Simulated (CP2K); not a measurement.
**AM1 run of SnH2SF2 (SMILES [F][SnH]([F])[SH])**

What is the vertical ionisation energy of SnH2SF2 at AM1? 

The results are computed with CP2K 2026.2.

4 further runs of the same task are left out: 2 that didn't finish, 2 set aside as unsound or not needed.

### Step 1. Starting point

SnH2SF2 has 6 atoms, charge 0, and is taken as a singlet. As SMILES, `[F][SnH]([F])[SH]`. The shape comes from GFN2-xTB, which is rough for such elements, and wasn't checked as a minimum. This is one conformer, not always the lowest.

Bond lengths: F1–Sn2 1.962 Å, Sn2–F3 1.974 Å, Sn2–S4 2.384 Å, Sn2–H5 1.723 Å, S4–H6 1.332 Å. Angles: F1–Sn2–F3 104.8°, F1–Sn2–S4 107.9°, F3–Sn2–S4 101.9°, F1–Sn2–H5 102.6°, F3–Sn2–H5 103.9°, S4–Sn2–H5 133.0°, Sn2–S4–H6 91.5°.

### Step 2. A single-point energy at AM1

The input, calc.inp:

```
&GLOBAL
    PROJECT_NAME calc
    RUN_TYPE ENERGY
    PRINT_LEVEL MEDIUM
&END GLOBAL

&FORCE_EVAL
    METHOD QUICKSTEP
    &DFT
        &QS
            METHOD AM1
            EPS_DEFAULT 1.0E-10
            &SE
                &COULOMB
                    CUTOFF [angstrom] 50
                    RC_RANGE [angstrom] 0
                &END COULOMB
                &EXCHANGE
                    CUTOFF [angstrom] 50
                    RC_RANGE [angstrom] 0
                &END EXCHANGE
            &END SE
        &END QS
        &POISSON
            PERIODIC NONE
            POISSON_SOLVER ANALYTIC
        &END POISSON
        &SCF
            SCF_GUESS ATOMIC
            EPS_SCF 1.0E-07
            MAX_SCF 40
            &OT
                MINIMIZER CG
                PRECONDITIONER FULL_ALL
            &END OT
            &OUTER_SCF
                EPS_SCF 1.0E-07
                MAX_SCF 8
            &END OUTER_SCF
        &END SCF
        &PRINT
            &MOMENTS
                PERIODIC F
                REFERENCE COM
                MAX_MOMENT 1
            &END MOMENTS
            &MO_CUBES
                NLUMO 1
                NHOMO -1
                WRITE_CUBE F
            &END MO_CUBES
            &HIRSHFELD OFF
            &END HIRSHFELD
        &END PRINT
    &END DFT
    &SUBSYS
        &CELL
            ABC 19.7 18.6 18.9
            PERIODIC NONE
        &END CELL
        &COORD
            F     10.696390     7.983870    10.897540
            Sn    10.365760     9.629560     9.880950
            F     10.726660     9.141470     8.002460
            S      8.013180    10.010890     9.846690
            H     11.708870    10.616130    10.317750
            H      7.991130     9.969680     8.515300
        &END COORD
    &END SUBSYS
&END FORCE_EVAL
```

Started as:

```bash
$ OMP_NUM_THREADS=1 cp2k.psmp -i calc.inp > calc.out 2>&1
```

Output:

```text
CP2K| version string:                                       CP2K version 2026.2
[...]
 GLOBAL| Method name                                                        CP2K
[...]
 GLOBAL| Run type                                                         ENERGY
[...]
                             - Atoms:                                          6
[...]
                             - Spherical basis functions:                     18
[...]
 Number of electrons:                                                         26
[...]
     1 OT CG       0.15E+00    0.0     0.39353584       -43.5438482342 -4.35E+01
[...]
     6 OT CG       0.43E+00    0.0     0.00000010       -46.8322895386 -4.85E-12
  *** SCF run converged in     6 steps ***
  Core-core repulsion energy [eV]:                           1290.56294889347896
  Core Hamiltonian energy [eV]:                             -2158.38934611911964
  Two-electron integral energy [eV]:                         -813.09002058144188
  Electronic energy [eV]:                                   -2564.93435640984035
  Total energy [eV]:                                        -1274.37140751636184
  Atomic reference energy [eV]:                              1271.96223985989536
  Heat of formation [kcal/mol]:                               -55.55673037876038
[...]
 SE_DIPOLE| Moment [Debye]         -0.76978032      -3.05582541       0.00362848
 SE_DIPOLE| Derivative [a.u.]       0.00000000       0.00000000       0.00000000
 *** WARNING in qs_scf_post_se.F:140 :: Printing of MO cube files not ***
 *** implemented for Semi-Empirical method.                           ***
 ENERGY| Total FORCE_EVAL ( QS ) energy [hartree]            -46.832289538604833
[...]
```

Wall time 0.7 s (1 thread of Arm Neoverse V1, shared host).

### Step 3. The doublet cation at the same level

The input, mol.inp:

```
&FORCE_EVAL
  METHOD QUICKSTEP
  &DFT
    CHARGE 1
    MULTIPLICITY 2
    LSD T
    ! Quickstep
    &QS
      METHOD AM1
      EPS_DEFAULT 1.0E-10
      &SE
        &COULOMB
          CUTOFF [angstrom] 50
          RC_RANGE [angstrom] 0
        &END COULOMB
        &EXCHANGE
          CUTOFF [angstrom] 50
          RC_RANGE [angstrom] 0
        &END EXCHANGE
      &END SE
    &END QS
    ! no periodic images
    &POISSON
      PERIODIC NONE
      POISSON_SOLVER ANALYTIC
    &END POISSON
    ! self-consistent field
    &SCF
      SCF_GUESS ATOMIC
      EPS_SCF 1.0E-07
      MAX_SCF 40
      &OT ON
        MINIMIZER DIIS
        PRECONDITIONER FULL_ALL
      &END OT
      &OUTER_SCF
        EPS_SCF 1.0E-07
        MAX_SCF 8
      &END OUTER_SCF
    &END SCF
    ! extra output
    &PRINT
      &MOMENTS
        PERIODIC F
        REFERENCE COM
        MAX_MOMENT 1
      &END MOMENTS
      &MO_CUBES
        NLUMO 1
        NHOMO -1
        WRITE_CUBE F
      &END MO_CUBES
      &HIRSHFELD OFF
      &END HIRSHFELD
    &END PRINT
  &END DFT
  &SUBSYS
    ! vacuum box
    &CELL
      ABC [angstrom] 19.7 18.6 18.9
      PERIODIC NONE
    &END CELL
    &COORD
      F     10.696390     7.983870    10.897540
      Sn    10.365760     9.629560     9.880950
      F     10.726660     9.141470     8.002460
      S      8.013180    10.010890     9.846690
      H     11.708870    10.616130    10.317750
      H      7.991130     9.969680     8.515300
    &END COORD
  &END SUBSYS
&END FORCE_EVAL

&GLOBAL
  PROJECT mol
  RUN_TYPE ENERGY
  PRINT_LEVEL MEDIUM
&END GLOBAL
```

Started as:

```bash
$ OMP_NUM_THREADS=1 cp2k.psmp mol.inp > mol.out
```

Output:

```text
CP2K| version string:                                       CP2K version 2026.2
[...]
 GLOBAL| Method name                                                        CP2K
[...]
 GLOBAL| Run type                                                         ENERGY
[...]
                             - Atoms:                                          6
[...]
                             - Spherical basis functions:                     18
[...]
 Number of electrons:                                                         13
[...]
     1 OT DIIS     0.15E+00    0.0     0.20268849       -43.1641567537 -4.32E+01
[...]
    30 OT DIIS     0.15E+00    0.0     0.00000006       -46.4679986176 -8.08E-12
  *** SCF run converged in    30 steps ***
  Core-core repulsion energy [eV]:                           1290.56294889347896
  Core Hamiltonian energy [eV]:                             -2103.88114106537842
  Two-electron integral energy [eV]:                         -902.28071051610959
  Electronic energy [eV]:                                   -2555.02149632343344
  Total energy [eV]:                                        -1264.45854742995448
  Atomic reference energy [eV]:                              1271.96223985989536
  Heat of formation [kcal/mol]:                               173.03927190637691
[...]
 SE_DIPOLE| Moment [Debye]          5.51732856      -4.83648843      -0.41094724
 SE_DIPOLE| Derivative [a.u.]       0.00000000       0.00000000       0.00000000
 *** WARNING in qs_scf_post_se.F:140 :: Printing of MO cube files not ***
 *** implemented for Semi-Empirical method.                           ***
 ENERGY| Total FORCE_EVAL ( QS ) energy [hartree]            -46.467998617618875
[...]
```

Wall time 1.3 s (1 thread of Arm Neoverse V1, shared host).

### Step 4. Summary of results

Level: AM1.

| quantity | value |
| --- | --- |
| singlet SnH2SF2: total energy | -46.83229 Eh |
| singlet SnH2SF2: dipole moment | 3.15 D |
| singlet SnH2SF2: heat of formation | -55.6 kcal/mol |
| doublet cation: total energy | -46.46800 Eh |
| doublet cation: heat of formation | 173.0 kcal/mol |
| vertical ionisation energy (to the doublet cation) | 9.913 eV |

**Reading.** The vertical ionisation energy comes to 9.91 eV (956 kJ/mol).
